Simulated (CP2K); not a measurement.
**GFN1-xTB run of SiNH4Br (SMILES N[SiH2]Br)**

What is the vertical singlet–triplet gap of SiNH4Br at GFN1-xTB? 

The calculation is run with CP2K 2026.2.

3 further runs of the same task are left out: 1 that didn't finish, 2 set aside as unsound or not needed.

### Step 1. The molecule

The species is SiNH4Br (7 atoms), meant as a singlet with charge 0. SMILES: `N[SiH2]Br`. The coordinates come from a GFN2-xTB relaxation. This is one conformer, not always the lowest.

Bond lengths: N1–Si2 1.709 Å, Si2–Br3 2.236 Å, N1–H4 1.006 Å, N1–H5 1.006 Å, Si2–H6 1.450 Å, Si2–H7 1.450 Å. Angles: N1–Si2–Br3 113.2°, N1–Si2–H6 107.9°, N1–Si2–H7 107.9°, Br3–Si2–H6 104.8°, Br3–Si2–H7 104.7°, Si2–N1–H4 120.6°, Si2–N1–H5 120.7°, H6–Si2–H7 118.5°, H4–N1–H5 110.4°.

### Step 2. A single-point energy at GFN1-xTB

Contents of run.inp:

```
&GLOBAL
   PROJECT run
   RUN_TYPE ENERGY
   PRINT_LEVEL MEDIUM
&END

&FORCE_EVAL
   METHOD QS
   &DFT
      ! Quickstep
      &QS
         METHOD XTB
         EPS_DEFAULT 1.0E-10
         &XTB
            GFN_TYPE 1
            CHECK_ATOMIC_CHARGES F
         &END
      &END
      ! cluster boundary conditions
      &POISSON
         PERIODIC NONE
         POISSON_SOLVER ANALYTIC
      &END
      &SCF
         SCF_GUESS ATOMIC
         EPS_SCF 1.0E-06
         MAX_SCF 50
         &OT
            MINIMIZER DIIS
            PRECONDITIONER FULL_ALL
         &END
         &OUTER_SCF
            EPS_SCF 1.0E-06
            MAX_SCF 5
         &END
      &END
      ! extra output
      &PRINT
         &MOMENTS
            PERIODIC F
            REFERENCE COM
            MAX_MOMENT 1
         &END
         &MO_CUBES
            NLUMO 3
            NHOMO -1
            WRITE_CUBE F
         &END
         &HIRSHFELD OFF
         &END
      &END
   &END
   &SUBSYS
      &CELL
         ABC 15.3 14.8 15
         PERIODIC NONE
      &END
      &COORD
         N     -0.980720    -0.395620    -0.306850
         Si     0.534280    -0.005470     0.381290
         Br     1.542950     1.717050    -0.627120
         H     -1.036710    -0.809380    -1.222540
         H     -1.787850     0.178730    -0.131980
         H      0.303100     0.444260     1.740070
         H      1.424950    -1.129580     0.167140
      &END
      &TOPOLOGY
         &CENTER_COORDINATES
         &END
      &END
   &END
&END
```

Launch:

```sh
$ OMP_NUM_THREADS=1 cp2k.psmp -i run.inp -o run.out
```

Standard output:

```text
CP2K| version string:                                       CP2K version 2026.2
[...]
 GLOBAL| Method name                                                        CP2K
[...]
 GLOBAL| Run type                                                         ENERGY
[...]
                             - Atoms:                                          7
[...]
                             - Spherical basis functions:                     30
[...]
 Number of electrons:                                                         20
[...]
     1 OT DIIS     0.15E+00    0.0     0.06806589       -11.1540303516 -1.12E+01
[...]
    10 OT DIIS     0.15E+00    0.0     0.00000067       -11.1989794930 -2.33E-10
  *** SCF run converged in    10 steps ***
[...]
 TB_DIPOLE| Moment [Debye]         -1.03639562      -0.27126067      -0.43009551
 TB_DIPOLE| Derivative [a.u.]       0.00000000       0.00000000       0.00000000
[...]
 ENERGY| Total FORCE_EVAL ( QS ) energy [hartree]            -11.198979492961488
[...]
```

It took 0.42 s on 1 thread of Arm Neoverse V1, shared host.

### Step 3. The triplet, same level

Contents of run.inp:

```
&GLOBAL
  PROJECT run
  RUN_TYPE ENERGY
  PRINT_LEVEL MEDIUM
&END GLOBAL
&FORCE_EVAL
  METHOD Quickstep
  &DFT
    CHARGE 0
    MULTIPLICITY 3
    SPIN_POLARIZED T
    &QS
      METHOD XTB
      EPS_DEFAULT 1.0E-10
      &XTB
        GFN_TYPE 1
        CHECK_ATOMIC_CHARGES F
      &END XTB
    &END QS
    ! isolated system
    &POISSON
      PERIODIC NONE
      POISSON_SOLVER ANALYTIC
    &END POISSON
    &SCF
      SCF_GUESS ATOMIC
      EPS_SCF 1.0E-06
      MAX_SCF 40
      &OT ON
        MINIMIZER DIIS
        PRECONDITIONER FULL_SINGLE_INVERSE
      &END OT
      &OUTER_SCF
        EPS_SCF 1.0E-06
        MAX_SCF 10
      &END OUTER_SCF
    &END SCF
    &PRINT
      &MOMENTS
        PERIODIC F
        REFERENCE COM
        MAX_MOMENT 1
      &END MOMENTS
      &MO_CUBES
        NLUMO 5
        NHOMO -1
        WRITE_CUBE F
      &END MO_CUBES
      &HIRSHFELD OFF
      &END HIRSHFELD
    &END PRINT
  &END DFT
  &SUBSYS
    &CELL
      ABC [angstrom] 15.3 14.8 15
      PERIODIC NONE
    &END CELL
    &COORD
      N     -0.980720    -0.395620    -0.306850
      Si     0.534280    -0.005470     0.381290
      Br     1.542950     1.717050    -0.627120
      H     -1.036710    -0.809380    -1.222540
      H     -1.787850     0.178730    -0.131980
      H      0.303100     0.444260     1.740070
      H      1.424950    -1.129580     0.167140
    &END COORD
    &TOPOLOGY
      &CENTER_COORDINATES
      &END CENTER_COORDINATES
    &END TOPOLOGY
  &END SUBSYS
&END FORCE_EVAL
```

Launch:

```sh
$ OMP_NUM_THREADS=1 cp2k.psmp run.inp > run.out
```

Standard output:

```text
CP2K| version string:                                       CP2K version 2026.2
[...]
 GLOBAL| Method name                                                        CP2K
[...]
 GLOBAL| Run type                                                         ENERGY
[...]
                             - Atoms:                                          7
[...]
                             - Spherical basis functions:                     30
[...]
 Number of electrons:                                                         11
[...]
     1 OT DIIS     0.80E-01    0.0     0.04405960       -10.8804839383 -1.09E+01
[...]
    38 OT DIIS     0.80E-01    0.0     0.00000094       -10.9505397963 -2.40E-10
  *** SCF run converged in    38 steps ***
[...]
 TB_DIPOLE| Moment [Debye]         -1.54086365      -0.22269189      -0.94261669
 TB_DIPOLE| Derivative [a.u.]       0.00000000       0.00000000       0.00000000
[...]
 ENERGY| Total FORCE_EVAL ( QS ) energy [hartree]            -10.950539796284275
[...]
```

It took 1.7 s on 1 thread of Arm Neoverse V1, shared host.

### Step 4. Results

At GFN1-xTB:

| quantity | value |
| --- | --- |
| singlet: total energy | -11.19898 Eh |
| singlet: dipole moment (from atomic charges alone) | 1.15 D |
| singlet: HOMO energy | -11.16 eV |
| singlet: dispersion energy | -5.58 kJ/mol |
| triplet: total energy | -10.95054 Eh |
| triplet: dipole moment (from atomic charges alone) | 1.82 D |
| triplet: HOMO energy (highest over α and β) | -4.91 eV |
| triplet: dispersion energy | -5.58 kJ/mol |
| vertical energy of the triplet above the singlet | 6.760 eV |

The method runs without spin polarisation, so open shells lack the exchange term that lowers high spin: such gaps come out too high and can have the wrong sign. At this shape the triplet lies 6.76 eV (156 kcal/mol) above the singlet. The dipole (singlet) comes from point charges on the atoms alone, without atomic dipoles, so it is partial. The dipole (triplet) comes from point charges on the atoms alone, without atomic dipoles, so it is partial.
